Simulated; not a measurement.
# MnPt3: from a guess to a relaxed structure

The task: take a trial cell of MnPt3 to zero force and stress.

Computed with an electronic-structure code (DFT PBE, scalar-relativistic, plane waves, PAW, unless a step's input says otherwise).

## 1. The starting structure

It takes space group R-3m (No. 166, trigonal). Conventional cell: a = 4.455 Å, b = 4.455 Å, c = 12.421 Å, α = 90.00°, β = 90.00°, γ = 120.00°. Mn (site symmetry -3m) has 6 Pt at 2.44 Å as nearest neighbours. Pt (site symmetry 2/m) is surrounded by 4 Pt at 2.23 Å and 2 Mn at 2.44 Å.

As a file:

```cif
data_structure
_symmetry_space_group_name_H-M 'R-3m:H'
_symmetry_Int_Tables_number 166
_cell_length_a 4.4554
_cell_length_b 4.4554
_cell_length_c 12.4211
_cell_angle_alpha 90.000
_cell_angle_beta 90.000
_cell_angle_gamma 120.000
_cell_volume 213.53
loop_
_atom_site_label
_atom_site_type_symbol
_atom_site_symmetry_multiplicity
_atom_site_Wyckoff_symbol
_atom_site_fract_x
_atom_site_fract_y
_atom_site_fract_z
_atom_site_occupancy
Mn1 Mn 3 b 0.66667 0.33333 0.83333 1
Pt1 Pt 9 e 0.50000 0.00000 0.00000 1
```

A structure generator made this guess: random cell by space group and Wyckoff sites (R-3m, No. 166). The dimensions are guesses.

## 2. A first look at the guess

File input.yaml:

```yaml
crystal:
  lattice:
    - [2.2276826, 1.28615315, 4.14036282]
    - [-2.2276826, 1.28615315, 4.14036282]
    - [0.0, -2.5723063, 4.14036282]
  atoms:
    - { symbol: Mn, position: [0.5, 0.5, 0.5], spin: 4.0 }
    - { symbol: Pt, position: [0.5, 0.5, 0.0] }
    - { symbol: Pt, position: [0.0, 0.5, 0.5] }
    - { symbol: Pt, position: [0.5, 0.0, 0.5] }
basis:
  ecutwfc: 420
kpoints:
  mp_grid: { grid: [6, 6, 6] }
hamiltonian:
  xc: pbe
scf:
  occupations: { method: gaussian, width: 0.1 }
  lower_state_search: "off"
output:
  forces: true
  stress: true
  eigenvalues: true
  populations: true
magnetization:
  spin_polarized: true
```

Run with:

```console
$ dft run input.yaml --threads 4 --pin off --max-ram 8192MiB --backend cpu --events-out ev --progress --plain --runs-dir out
```

The program printed (excerpt; [...] marks lines left out):

```text
[...]
SCF converged after 19 iterations
an eigenvalue changed by more than its tolerance at an iteration that met the thresholds in force, so the SCF went on 1 time: the last check found none over its tolerance
Magnetization: 4.1530 μB (36.5765 up, 32.4235 down)
Absolute magnetization: 4.2365 μB (∫|ρ↑−ρ↓|, with the PAW one-centre terms)
Spin contamination: 0.2655 ħ² per cell (⟨S²⟩ above its minimum at these occupations)
Per-site moments (μB) at R_I (Å): [(3.5279227655141754, 1.0053362965367965), (0.06618270232574368, 0.9189190729361681), (0.06618270232574389, 0.9189190729361681), (0.06618270232574372, 0.9189190729361681)]
Free energy (F): -41457.738008 eV
[...]
E sigma→0 (E₀):  -41457.720354 eV
Entropy (-TS):   -0.035308 eV (-8.827 meV/atom)
Fermi energy:    17.243488 eV
[...]
--- Forces (eV/Å), atoms counted from 1 ---
  atom   1  Mn     0.00000000    -0.00000000    -0.00000000
  atom   2  Pt    -0.00000000    -0.00000000    -0.00000000
  atom   3  Pt     0.00000000    -0.00000000     0.00000000
  atom   4  Pt     0.00000000     0.00000000     0.00000000
[...]
--- Stress (GPa, compression-positive) ---
      133.047215      -0.000000       0.000000
       -0.000000     133.047215      -0.000000
        0.000000      -0.000000      28.608589
  P = ⅓ Tr σ = 98.2343 GPa (982.343 kbar)
--- Band table (eV; the first three rows and the last of 64) ---
[...]
--- Löwdin populations: 4 sites ---
  site symbol       q [e]    m [muB]
     0     Mn     14.4363     3.9088
     1     Pt     18.0557     0.0746
     2     Pt     18.0557     0.0746
     3     Pt     18.0557     0.0746
  spilling = 0.005748 (of n_electrons = 69.000000)
```

It took 8.1 s on 4 threads of Arm Neoverse V1, shared host; peak memory 0.5 GiB.

Per atom:

```
atom  moment in the atom's sphere (μB)  Löwdin electrons
 Mn1                              3.53             14.44
 Pt2                              0.07             18.06
 Pt3                              0.07             18.06
 Pt4                              0.07             18.06
```

The Löwdin counts miss 0.40 of the 69 electrons, which the atomic orbitals do not span, so they are no charges.

Read-out: pressure 98.2 GPa, largest force 0.00 eV/Å, gap on this mesh none (metal). A cheap, loose relaxation comes first.

## 3. Coarse relaxation

input.yaml: that of step 2 with these lines changed.

```diff
@@ -26 +26,6 @@
   spin_polarized: true
+relax:
+  adjacent_minimum: "off"
+  f_tol: 0.04
+  max_steps: 70
+  cell: { stress_tol: 0.4 }
```

Run with:

```console
$ dft run input.yaml --threads 4 --pin off --max-ram 8192MiB --backend cpu --events-out ev --progress --plain --runs-dir out
```

The program printed:

```text
Warning: RAYON_NUM_THREADS=4 ignored (pool sized by the plan → 4); use --threads N
Engine: dft, aarch64-unknown-linux-gnu
Pseudopotentials: kind: paw
Pseudopotential: Mn, paw, valence charge 15, recommended cutoff 420 eV (normal), Mn.paw
Pseudopotential: Pt, paw, valence charge 18, recommended cutoff 420 eV (normal), Pt.paw
Functional definition: PBE
  parameter kappa = 0.804
  parameter beta = 0.06672455060314922
  exchange = pbe_x(kappa = kappa, mu = beta*pi^2/3)
  correlation = pbe_c(beta = beta)
Crystal: 4 atoms, lattice volume = 71.176 Å³
Basis set: ecut = 420 eV, 1381 PW (Γ), exchange–correlation on 72×72×72 points (8 copies of the dense FFT grid, shifted against one another)
Bands: 44, of which v1, the nominal top of the filled ones, is band 35 counted from 1 (34 counted from 0)
Symmetry: 12 space group operations
Space group: R-3m (ITA 166), of the structure as read, at distance tolerance 4.1e-5 Å
Magnetic group: BNS 166.97 (UNI 1327), of the structure as read, at distance tolerance 4.1e-5 Å
k-points: 32 of 216
Non-local potential: Mn, projectors of the file, l = 0: 3, l = 1: 2, l = 2: 3, l = 3: 1
Non-local potential: Pt, projectors of the file, l = 0: 3, l = 1: 2, l = 2: 2, l = 3: 1
PAW form: soft (Blöchl's): semilocal exchange-correlation on the pseudo side does not see the compensation charge
PAW one-centre angular grid: Mn, 590 points (default); XC on 64 Gauss nodes
PAW one-centre angular grid: Pt, 590 points (default); XC on 64 Gauss nodes
Initial density: superposition of atomic densities (chi_scale 0.1, normalization cell, long waves kept (reshape's long-wave potential 0.00 eV rms))
Starting moments: Σ|m| = 4 μB on 1 of 4 sites
Initial wavefunctions: pseudopotential atomic-orbital guess
Functional: x = pbe(κ = 0.804, μ = 0.2195149727645171), c = pbe(β = 0.06672455060314922)
SCF iter   1: F=—  HF=-41473.207517 eV  |F-HF|=—  |Δ(HF+E_count)|=         —  Δρ=3.55e-1 (↑1.15e-1 ↓3.55e-1)  dr2=2.08e2  dr2_m=1.25e1  M=0.633 μB ∫|m|=0.730 μB  β_m=0.30  ethr=3.10e-3  ⟨swp⟩=6.0  Hψ=10313  notcnv=0
preconditioner: auto → Kerker (q_TF=auto, 2.714 Å⁻¹)  [metal: Δε(μ)=0.006 eV  Ē_g=8.913 eV  σ=0.100 eV  W_gap=0.03  n_scr=20 (ndim 8)  ℏωp=26.8 eV  f_vac=0.087  D(μ)=5.35/eV (n_scr^D=58)]
spin=Collinear: Kerker preconditioning applied to the charge; magnetization (m = ρ↑ − ρ↓) channel mixes plain (no charge-response kernel on spin).
SCF iter   2: F=—  HF=-41463.453472 eV  |F-HF|=—  |Δ(HF+E_count)|=    9.75e0  Δρ=2.08e-1 (↑2.08e-1 ↓7.86e-2)  dr2=5.19e1  dr2_m=2.89e0  M=2.904 μB ∫|m|=2.966 μB  β_m=0.30  ethr=3.10e-3  ⟨swp⟩=4.0  Hψ=6742  notcnv=0  defer=190
SCF iter   3: F=—  HF=-41458.034126 eV  |F-HF|=—  |Δ(HF+E_count)|=    5.42e0  Δρ=4.34e-2 (↑4.34e-2 ↓3.78e-2)  dr2=2.52e0  dr2_m=8.79e-2  M=3.915 μB ∫|m|=4.047 μB  β_m=0.30  ethr=3.10e-3  ⟨swp⟩=3.8  Hψ=6340  notcnv=0  defer=180
SCF iter   4: F=—  HF=-41458.091219 eV  |F-HF|=—  |Δ(HF+E_count)|=   5.71e-2  Δρ=6.03e-2 (↑3.31e-2 ↓6.03e-2)  dr2=8.21e0  dr2_m=1.67e-1  M=3.452 μB ∫|m|=3.531 μB  β_m=0.30  ethr=3.10e-3  ⟨swp⟩=2.7  Hψ=5324  notcnv=0  defer=191
SCF iter   5: F=—  HF=-41457.850295 eV  |F-HF|=—  |Δ(HF+E_count)|=   2.41e-1  Δρ=2.94e-2 (↑1.49e-2 ↓2.94e-2)  dr2=1.65e0  dr2_m=9.00e-2  M=4.065 μB ∫|m|=4.173 μB  β_m=0.30  ethr=3.10e-3  ⟨swp⟩=2.5  Hψ=3825  notcnv=0  defer=188
SCF iter   6: F=—  HF=-41457.776633 eV  |F-HF|=—  |Δ(HF+E_count)|=   7.37e-2  Δρ=2.12e-2 (↑1.15e-2 ↓2.12e-2)  dr2=7.88e-1  dr2_m=3.46e-2  M=4.037 μB ∫|m|=4.152 μB  β_m=0.30  ethr=2.39e-3  ⟨swp⟩=2.0  Hψ=3622  notcnv=0  defer=184
SCF iter   7: F=—  HF=-41457.731995 eV  |F-HF|=—  |Δ(HF+E_count)|=   4.46e-2  Δρ=9.67e-3 (↑2.73e-3 ↓9.67e-3)  dr2=6.53e-2  dr2_m=2.15e-2  M=4.039 μB ∫|m|=4.146 μB  β_m=0.30  ethr=1.14e-3  ⟨swp⟩=2.0  Hψ=3042  notcnv=0  defer=184
Mixer restart at iter 7: flushing history
spin-set hold released at iteration 7 (the charge has settled, or the pull on large starting moments outlasts its swing): the magnetisation degrees of freedom join the quasi-Newton model from the next iteration; the mixer history was flushed
SCF iter   8: F=—  HF=-41457.733277 eV  |F-HF|=—  |Δ(HF+E_count)|=   1.28e-3  Δρ=5.68e-3 (↑5.68e-3 ↓4.28e-3)  dr2=2.23e-2  dr2_m=1.06e-2  M=4.025 μB ∫|m|=4.127 μB  β_m=0.32  ethr=9.46e-5  ⟨swp⟩=2.0  Hψ=3669  notcnv=0  defer=184
SCF iter   9: F=—  HF=-41457.734933 eV  |F-HF|=—  |Δ(HF+E_count)|=   1.66e-3  Δρ=4.68e-3 (↑2.17e-3 ↓4.68e-3)  dr2=1.04e-2  dr2_m=7.19e-3  M=4.050 μB ∫|m|=4.153 μB  β_m=0.11  ethr=3.23e-5  ⟨swp⟩=2.0  Hψ=3208  notcnv=0  defer=184
SCF iter  10: F=—  HF=-41457.736020 eV  |F-HF|=—  |Δ(HF+E_count)|=   1.09e-3  Δρ=2.82e-3 (↑2.18e-3 ↓2.82e-3)  dr2=2.93e-3  dr2_m=3.63e-3  M=4.054 μB ∫|m|=4.156 μB  β_m=0.47  ethr=1.50e-5  ⟨swp⟩=1.0  Hψ=2663  notcnv=0  defer=184
SCF iter  11: F=—  HF=-41457.737838 eV  |F-HF|=—  |Δ(HF+E_count)|=   1.82e-3  Δρ=5.44e-4 (↑3.62e-4 ↓5.44e-4)  dr2=5.67e-4  dr2_m=4.58e-5  M=4.085 μB ∫|m|=4.182 μB  β_m=0.64  ethr=4.24e-6  ⟨swp⟩=2.0  Hψ=4262  notcnv=0  defer=184
SCF iter  12: F=—  HF=-41457.737885 eV  |F-HF|=—  |Δ(HF+E_count)|=   4.70e-5  Δρ=2.47e-4 (↑2.37e-4 ↓2.47e-4)  dr2=1.23e-4  dr2_m=2.55e-5  M=4.099 μB ∫|m|=4.192 μB  β_m=0.82  ethr=8.21e-7  ⟨swp⟩=1.9  Hψ=3118  notcnv=0  defer=184
SCF iter  13: F=—  HF=-41457.737979 eV  |F-HF|=—  |Δ(HF+E_count)|=   9.34e-5  Δρ=1.91e-4 (↑1.91e-4 ↓1.29e-4)  dr2=3.30e-5  dr2_m=8.52e-6  M=4.118 μB ∫|m|=4.206 μB  β_m=0.91  ethr=1.79e-7  ⟨swp⟩=2.0  Hψ=3739  notcnv=0  defer=184
SCF iter  14: F=—  HF=-41457.738001 eV  |F-HF|=—  |Δ(HF+E_count)|=   2.29e-5  Δρ=1.77e-4 (↑1.21e-4 ↓1.77e-4)  dr2=5.97e-5  dr2_m=4.65e-6  M=4.128 μB ∫|m|=4.213 μB  β_m=0.91  ethr=4.78e-8  ⟨swp⟩=2.0  Hψ=4245  notcnv=0  defer=184
SCF iter  15: F=—  HF=-41457.738006 eV  |F-HF|=—  |Δ(HF+E_count)|=   4.25e-6  Δρ=9.00e-5 (↑7.49e-5 ↓9.00e-5)  dr2=2.01e-5  dr2_m=7.26e-7  M=4.143 μB ∫|m|=4.224 μB  β_m=0.96  ethr=4.78e-8  ⟨swp⟩=2.1  Hψ=3733  notcnv=0  defer=184
SCF iter  16: F=—  HF=-41457.738008 eV  |F-HF|=—  |Δ(HF+E_count)|=   2.03e-6  Δρ=7.39e-5 (↑5.78e-5 ↓7.39e-5)  dr2=1.43e-5  dr2_m=3.59e-7  M=4.147 μB ∫|m|=4.227 μB  β_m=0.98  ethr=2.91e-8  ⟨swp⟩=1.0  Hψ=2633  notcnv=0  defer=184
SCF iter  17: F=—  HF=-41457.738008 eV  |F-HF|=—  |Δ(HF+E_count)|=   2.78e-7  Δρ=1.36e-5 (↑7.54e-6 ↓1.36e-5)  dr2=1.90e-7  dr2_m=3.76e-8  M=4.150 μB ∫|m|=4.229 μB  β_m=0.99  ethr=2.08e-8  ⟨swp⟩=1.4  Hψ=2674  notcnv=0  defer=184
iter 18 did not close the SCF: its close was put off until two iterations running show no level that it waits for move by more than its bar (scf_convergence_deferred on its scf_iter line)
SCF iter  18: F=-41457.738008 eV  HF=-41457.738008 eV  |F-HF|=2.60e-9  |Δ(HF+E_count)|=   2.73e-7  Δρ=4.76e-6 (↑2.23e-6 ↓4.76e-6)  dr2=2.58e-8  dr2_m=3.20e-9  M=4.152 μB ∫|m|=4.231 μB  β_m=0.99  ethr=1.45e-10  ⟨swp⟩=11.8  Hψ=12467  notcnv=0
iter 19 did not close the SCF: its close was put off until two iterations running show no level that it waits for move by more than its bar (scf_convergence_deferred on its scf_iter line)
SCF iter  19: F=-41457.738008 eV  HF=-41457.738008 eV  |F-HF|=1.82e-10  |Δ(HF+E_count)|=   2.05e-8  Δρ=6.80e-7 (↑6.80e-7 ↓5.09e-7)  dr2=7.75e-10  dr2_m=8.38e-11  M=4.153 μB ∫|m|=4.231 μB  β_m=1.00  ethr=3.74e-11  ⟨swp⟩=1.9  Hψ=9116  notcnv=0
SCF iter  20: F=-41457.738008 eV  HF=-41457.738008 eV  |F-HF|=4.95e-10  |Δ(HF+E_count)|=  7.79e-10  Δρ=5.42e-7 (↑5.42e-7 ↓3.53e-7)  dr2=5.82e-10  dr2_m=1.18e-11  M=4.153 μB ∫|m|=4.231 μB  ethr=1.12e-12  ⟨swp⟩=1.1  Hψ=7054  notcnv=0
SCF 1 converged in 20 iterations: F = -41457.738008 eV  dr2 = 5.82e-10
relax step   1: F+E_penalty+E_count = -41457.73800826 eV  Δ(F+E_penalty+E_count) = +0.000e0 eV  max|allowed force component| = 1.851e-28 eV/Å  Δτ_max = 0.0000 Å  P = +98.234 GPa  Ω = 71.176 Å³  (20 SCF iters, dr2 threshold 1.00e-7 eV, accepted)
[... from here on, the SCF cycles and remarks between the steps are left out ...]
relax step   2: F+E_penalty+E_count = -41462.20114740 eV  Δ(F+E_penalty+E_count) = -4.463e0 eV  max|allowed force component| = 5.049e-29 eV/Å  Δτ_max = 0.0000 Å  P = +50.892 GPa  Ω = 79.023 Å³  energy of the carried Pulay correction = -4.523e-3 eV  (15 SCF iters, dr2 threshold 4.00e-7 eV, accepted)
relax step   3: F+E_penalty+E_count = -41464.48453406 eV  Δ(F+E_penalty+E_count) = -2.283e0 eV  max|allowed force component| = 1.851e-28 eV/Å  Δτ_max = 0.0000 Å  P = +21.191 GPa  Ω = 87.690 Å³  energy of the carried Pulay correction = -9.000e-3 eV  (14 SCF iters, dr2 threshold 4.00e-7 eV, accepted)
relax step   4: F+E_penalty+E_count = -41465.22344431 eV  Δ(F+E_penalty+E_count) = -7.389e-1 eV  max|allowed force component| = 3.366e-28 eV/Å  Δτ_max = 0.0000 Å  P = +5.810 GPa  Ω = 94.779 Å³  energy of the carried Pulay correction = -1.234e-2 eV  (12 SCF iters, dr2 threshold 4.00e-7 eV, accepted)
relax step   5: F+E_penalty+E_count = -41465.31660886 eV  Δ(F+E_penalty+E_count) = -9.316e-2 eV  max|allowed force component| = 5.049e-29 eV/Å  Δτ_max = 0.0000 Å  P = +0.785 GPa  Ω = 97.472 Å³  energy of the carried Pulay correction = -1.355e-2 eV  (10 SCF iters, dr2 threshold 4.00e-7 eV, accepted)
relax step   6: F+E_penalty+E_count = -41465.32341955 eV  Δ(F+E_penalty+E_count) = -6.811e-3 eV  max|allowed force component| = 6.521e-29 eV/Å  Δτ_max = 0.0000 Å  P = -0.206 GPa  Ω = 97.791 Å³  energy of the carried Pulay correction = -1.371e-2 eV  (8 SCF iters, dr2 threshold 4.00e-7 eV, accepted)
relax step   7: F+E_penalty+E_count = -41465.32513670 eV  Δ(F+E_penalty+E_count) = -1.717e-3 eV  max|allowed force component| = 9.677e-29 eV/Å  Δτ_max = 0.0000 Å  P = -0.010 GPa  Ω = 97.314 Å³  energy of the carried Pulay correction = -1.352e-2 eV  (9 SCF iters, dr2 threshold 4.00e-7 eV, accepted)
relax step   8: F+E_penalty+E_count = -41465.44100694 eV  Δ(F+E_penalty+E_count) = -1.159e-1 eV  max|allowed force component| = 4.207e-29 eV/Å  Δτ_max = 0.0000 Å  P = +2.166 GPa  Ω = 97.314 Å³  stress off target by 2.98e0 GPa  SCF on the basis re-selected at this cell (its energy is not comparable with the rows above)  (11 SCF iters)
relax step   9: F+E_penalty+E_count = -41465.45663884 eV  Δ(F+E_penalty+E_count) = -1.563e-2 eV  max|allowed force component| = 2.735e-29 eV/Å  Δτ_max = 0.0000 Å  P = +0.494 GPa  Ω = 98.562 Å³  energy of the carried Pulay correction = -4.977e-4 eV  (6 SCF iters, dr2 threshold 4.00e-7 eV, accepted)
relax step  10: F+E_penalty+E_count = -41465.45746083 eV  Δ(F+E_penalty+E_count) = -8.220e-4 eV  max|allowed force component| = 7.994e-29 eV/Å  Δτ_max = 0.0000 Å  P = +0.000 GPa  Ω = 98.943 Å³  energy of the carried Pulay correction = -6.593e-4 eV  (6 SCF iters, dr2 threshold 4.00e-7 eV, accepted)
relax step  11: F+E_penalty+E_count = -41465.45806095 eV  Δ(F+E_penalty+E_count) = -6.001e-4 eV  max|allowed force component| = 4.628e-29 eV/Å  Δτ_max = 0.0000 Å  P = -0.013 GPa  Ω = 98.943 Å³  stress off target by 1.64e-2 GPa  SCF on the basis re-selected at this cell (its energy is not comparable with the rows above)  (7 SCF iters)
basis re-selected at this cell: Δ(F+E_penalty+E_count) = -6.001e-4 eV, ΔP = -0.014 GPa vs the last step (what re-selecting the basis moved, of the pressure what is left beyond the Pulay correction that the steps carried, after the strain that the cell walked since its last selection, with what the two solves' SCF thresholds leave and, on support functions, any second-order correction that the steps lacked; it is no measure of the basis error at this ecutwfc). This SCF's stress stands 1.64e-2 GPa from its target on what of the cell is left free (relax.cell.stress_tol is 4.00e-1 GPa) and its largest allowed force component is 4.63e-29 eV/Å (relax.f_tol is 4.00e-2 eV/Å): within both
SCF converged after 7 iterations
Magnetization: 4.5078 μB (36.7539 up, 32.2461 down)
Absolute magnetization: 4.6040 μB (∫|ρ↑−ρ↓|, with the PAW one-centre terms)
Spin contamination: 0.1849 ħ² per cell (⟨S²⟩ above its minimum at these occupations)
Per-site moments (μB) at R_I (Å): [(3.8146630997639086, 1.0636246841102868), (0.10901937722901403, 1.0636246841102868), (0.10901937722901314, 1.0636246841102868), (0.10901937722901271, 1.0636246841102868)]
Free energy (F): -41465.458061 eV
Harris-Foulkes:  -41465.458061 eV  (|F-HF|=5.16e-9)
Internal energy: -41465.430716 eV  (E = F + TS)
E sigma→0 (E₀):  -41465.444388 eV
Entropy (-TS):   -0.027345 eV (-6.836 meV/atom)
Fermi energy:    10.216819 eV
--- Per-component energies (eV) ---
  E_band       = -1349.372289
  E_kinetic    = 2211.760402
  E_local      = -10890.866895  (includes V_loc(G=0)·N_el)
  E_nonlocal   = 848.631116
  E_hartree    = 4351.048539
  E_xc         = -894.370562
  E_vxc        = -1047.209296  (∫ρ·V_xc dr)
  E_paw        = -29667.274758  (= ΣΔE_a)
  E_vpaw       = -1173.786937  (= ΣTr[D̂ρ^β])
  E_aug_tail   = 0.000582  (compensation charges beyond the density's cutoff)
  E_ewald      = -7424.359140
  E_smearing   = -0.027345  (= −TS)
  E_closure    = -0.000000  (closes the sum)
  Σ components = -41465.458061   (vs F -41465.458061, Δ=0.00e0)
--- Forces (eV/Å), atoms counted from 1 ---
  atom   1  Mn     0.00000000     0.00000000     0.00000000
  atom   2  Pt     0.00000000     0.00000000     0.00000000
  atom   3  Pt     0.00000000     0.00000000     0.00000000
  atom   4  Pt     0.00000000     0.00000000     0.00000000
  max |Σ_I F_I| component: 8.41e-29 eV/Å
--- Stress (GPa, compression-positive) ---
       -0.016439      -0.000000       0.000000
       -0.000000      -0.016439       0.000000
        0.000000       0.000000      -0.007008
  P = ⅓ Tr σ = -0.0133 GPa (-0.133 kbar)
--- Band table (eV; the first three rows and the last of 64) ---
  k-point 0 ↑: bands = ["-87.3197", "-87.2802", "-87.2802", "-71.1903", "-42.2036", "-41.7515", "-41.7515", "-41.4460", "-41.4180", "-41.4180", "-41.2945", "-41.2945", "-41.2286", "-39.9391", "-39.9391", "-39.8303", "2.2084", "5.0984", "5.2264", "5.2264", "5.7564", "6.3347", "6.3347", "6.9266", "6.9266", "7.0907", "8.8492", "8.9316", "8.9316", "9.9262", "9.9305", "9.9305", "10.0234", "10.0234", "11.0695", "11.0695", "11.9645", "12.2909", "13.6060", "13.6060", "14.2019", "16.8136", "16.8136", "17.8974"]
[... 3 lines left out ...]
--- Relaxed structure (9 steps of the walk, 9 accepted, 2 SCFs on fresh bases) ---
  F+E_penalty+E_count = -41465.45806095 eV   max|allowed force component| = 4.628e-29 eV/Å   (the final SCF, on the basis selected at the relaxed cell)
  cell:  # Å, volume = 98.9431 Å³
    - [2.613460640248012, 1.5088822041636816, 4.181796101510505]
    - [-2.613460640248012, 1.5088822041636816, 4.181796101510505]
    - [5.613575892721412e-17, -3.0177644083273627, 4.181796101510505]
  atoms:
    - { symbol: Mn, position: [0.5, 0.49999999999999994, 0.5] }
    - { symbol: Pt, position: [0.5, 0.5, 0.0] }
    - { symbol: Pt, position: [0.0, 0.5, 0.5] }
    - { symbol: Pt, position: [0.5, 0.0, 0.5] }
--- Löwdin populations: 4 sites ---
  site symbol       q [e]    m [muB]
     0     Mn     14.2388     4.1719
     1     Pt     18.1385     0.1042
     2     Pt     18.1385     0.1042
     3     Pt     18.1385     0.1042
  spilling = 0.005010 (of n_electrons = 69.000000)
```

It took 59 s on 4 threads of Arm Neoverse V1, shared host; peak memory 0.57 GiB.

Step by step:

```
step  energy from step 1 (eV/cell)  largest force component (eV/Å)  pressure (GPa)  volume (Å³)
   1                        0.0000                          0.0000           98.23        71.18
   2                       -4.4631                          0.0000           50.89        79.02
   3                       -6.7465                          0.0000           21.19        87.69
   4                       -7.4854                          0.0000            5.81        94.78
   5                       -7.5786                          0.0000            0.78        97.47
   6                       -7.5854                          0.0000           -0.21        97.79
   7                       -7.5871                          0.0000           -0.01        97.31
   8                       -7.7030                          0.0000            2.17        97.31
   9                       -7.7186                          0.0000            0.49        98.56
  10                       -7.7195                          0.0000            0.00        98.94
  11                       -7.7201                          0.0000           -0.01        98.94
```

Step 1 is the start. Steps 8, 11 each repeat the geometry before them on a plane-wave basis chosen anew, so the energy can jump there without any move.

Lengths and angles in the start's conventional setting:

|  | before | after | change |
| --- | --- | --- | --- |
| a (Å) | 4.455 | 5.227 | +17.3 % |
| b (Å) | 4.455 | 5.227 | +17.3 % |
| c (Å) | 12.421 | 12.545 | +1.0 % |
| volume (Å³/atom) | 17.79 | 24.74 | +39.0 % |
| shortest distance (Å) | 2.228 | 2.578 | +15.7 % |
| space group (0.01 Å) | R-3m | R-3m | same |

The run keeps the 12 symmetry operations of the start, so it could not have lowered the symmetry.

Site by site:

```
atom  moment in the atom's sphere (μB)  Löwdin electrons
 Mn1                              3.81             14.24
 Pt2                              0.11             18.14
 Pt3                              0.11             18.14
 Pt4                              0.11             18.14
```

The Löwdin counts miss 0.35 of the 69 electrons, which the atomic orbitals do not span, so they are no charges.

(Continued in part 2 of 2.)
